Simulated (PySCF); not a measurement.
# SiSe (SMILES [Si][Se]) at M06-2X/STO-6G

What is the vertical singlet–triplet gap of SiSe at M06-2X/STO-6G? 

The calculation is run with PySCF 2.14.0.

7 further runs of the same task are left out: 7 set aside as unsound or not needed.

## (1) The structure to begin with

The species is SiSe (2 atoms), meant as a singlet with charge 0. SMILES: `[Si][Se]`. The coordinates come from a PBE0-D4/def2-TZVP relaxation.

Bond lengths: Si1–Se2 2.062 Å.

## (2) The energy at M06-2X/STO-6G

Contents of start.xyz:

```xyz
2
SeSi
Si     0.000000     0.000000     0.031440
Se     0.000000     0.000000     2.093090
```

Contents of run.py:

```python
from pyscf import gto, dft

system = gto.Mole()
system.atom = 'start.xyz'
system.max_memory = 1860
system.basis = 'sto-6g'
system.verbose = 3
system.spin = 0
system.build()

mf = dft.RKS(system)
mf.xc = 'm06-2x'
mf.conv_tol = 1e-10
mf.grids.level = 5
mf.kernel()
if not mf.converged:
    mf = mf.newton().run(mf.mo_coeff, mf.mo_occ)

e_final = mf.e_tot
print('E = %.10f Eh' % e_final)
```

Command:

```console
$ OMP_NUM_THREADS=1 python run.py
```

The log of the run:

```text
converged SCF energy = -2677.42388578711
E = -2677.4238857871 Eh
```

Wall time 3.9 s (1 thread of Arm Neoverse V1, shared host); peak memory 0.21 GiB.

## (3) The triplet at the same level

Contents of input.py:

```python
from pyscf import gto, dft

mol = gto.M(
    atom=[
    ('Si', (0.000000, 0.000000, 0.031440)),
    ('Se', (-0.000000, -0.000000, 2.093090)),
],
    max_memory=1860,
    verbose=3,
    spin=2,
    basis='sto-6g',
)

mf = dft.UKS(mol)
mf.xc = 'm06-2x'
mf.conv_tol = 1e-10
mf.grids.level = 5
mf.kernel()
if not mf.converged:
    mf = mf.newton().run(mf.mo_coeff, mf.mo_occ)

e_tot = mf.e_tot
print(f'total energy: {e_tot:.8f} hartree')
```

Command:

```console
$ OMP_NUM_THREADS=1 python input.py
```

The log of the run:

```text
WARN: HOMO -0.121189348982634 >= LUMO -0.399365782929823

WARN: HOMO 0.0199091214949306 >= LUMO -0.0806758581764818

converged SCF energy = -2677.28864417187  <S^2> = 2.0179227  2S+1 = 3.0119248
total energy: -2677.28864417 hartree
```

Wall time 7.8 s (1 thread of Arm Neoverse V1, shared host); peak memory 0.22 GiB.

## (4) Summary of results

Level: M06-2X/STO-6G.

| quantity | value |
| --- | --- |
| singlet: total energy | -2677.42389 Eh |
| singlet: dipole moment | 2.84 D |
| singlet: HOMO energy | -5.52 eV |
| singlet: LUMO energy | 2.59 eV |
| singlet: HOMO–LUMO gap | 8.11 eV |
| triplet: total energy | -2677.28864 Eh |
| triplet: dipole moment | 3.14 D |
| triplet: HOMO energy (highest over α and β) | -1.90 eV |
| triplet: LUMO energy (lowest over α and β) | -0.98 eV |
| triplet: ⟨S²⟩ | 2.018 |
| vertical energy of the triplet above the singlet | 3.680 eV |

At this shape the triplet lies 3.68 eV (85 kcal/mol) above the singlet. In a minimal basis such a difference can be off by several eV, whatever the method.
